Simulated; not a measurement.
A first try at the interaction energy of a dimer with the counterpoise correction of BBr2H, SMILES BrBBr, using the program's Python interface.

`bbr2h_dimer.py`
```python
import logging
import sys

import dft as az

logging.basicConfig(stream=sys.stdout, format="%(levelname)s %(message)s")
logger = logging.getLogger("dft_job")
logger.setLevel(logging.INFO)

FIRST = [
    ("Br", (0.7674, 0.2483, 1.7459)),
    ("B", (-0.2192, 0.0678, -0.0203)),
    ("Br", (0.7211, -0.7282, -1.5882)),
    ("H", (-1.2694, 0.4122, -0.1373)),
]
SECOND = [
    ("Br", (0.3209, -2.0006, -4.6535)),
    ("B", (1.9649, -3.1864, -4.7821)),
    ("Br", (3.5064, -2.6019, -5.9038)),
    ("H", (2.0222, -4.1603, -4.2496)),
]

def energy(atoms, ghosts=()):
    molecule = az.Crystal.molecule()
    for symbol, xyz in atoms:
        molecule = molecule.atom(symbol, xyz)
    calc = (
        molecule.calculation()
        .basis(gaussian="def2-SVP")
        .functional("r2SCAN", dispersion="d4")
        .stress()
    )
    deck = calc.input()
    if ghosts:
        deck = deck.set(az.key.basis.gaussian.ghost_atoms, [{"symbol": s, "position_ang": list(xyz)} for s, xyz in ghosts])
    return az.Session.from_dict(deck).plan().execute().report["free_energy_ev"]

both = energy(FIRST + SECOND)
alone = energy(FIRST) + energy(SECOND)
ghosted = energy(FIRST, SECOND) + energy(SECOND, FIRST)
logger.info(f"dimer {both:.6f} eV")
logger.info(f"interaction, uncorrected   {(both - alone):8.3f} eV")
logger.info(f"interaction, counterpoise  {(both - ghosted):8.3f} eV")
logger.info(f"basis-set superposition    {(alone - ghosted):8.3f} eV")
```

Running `python bbr2h_dimer.py` prints:
```text
Traceback (most recent call last):
  File "bbr2h_dimer.py", line 38, in <module>
    both = energy(FIRST + SECOND)
  File "bbr2h_dimer.py", line 36, in energy
    return az.Session.from_dict(deck).plan().execute().report["free_energy_ev"]
           ~~~~~~~~~~~~~~~~~~~~^^^^^^
dft.RefusalError: invalid value for `basis.gaussian`: such a run doesn't read output.stress; remove what it names
```

Find the fault and give the corrected script.

The fault: a molecule has no stress. The correction:

```diff
--- before
+++ after
@@ -30,3 +30,2 @@
         .functional("r2SCAN", dispersion="d4")
-        .stress()
     )
```

With that change:

```console
$ python bbr2h_dimer.py
INFO dimer -281536.310012 eV
INFO interaction, uncorrected      0.033 eV
INFO interaction, counterpoise     0.053 eV
INFO basis-set superposition       0.021 eV
```

Total energies depend on the basis set; only differences at equal settings carry meaning. The dimer is a generated trial pose of unrelaxed monomers, not a minimum, so the figure is no binding energy, and the basis set is small. Finished in 17 s on 1 thread of Intel(R) Xeon(R) 6975P-C (Granite Rapids), with other jobs on the host, peak memory 0.33 GiB.

(Lines on the test bed's own set-up are left out of the output.)
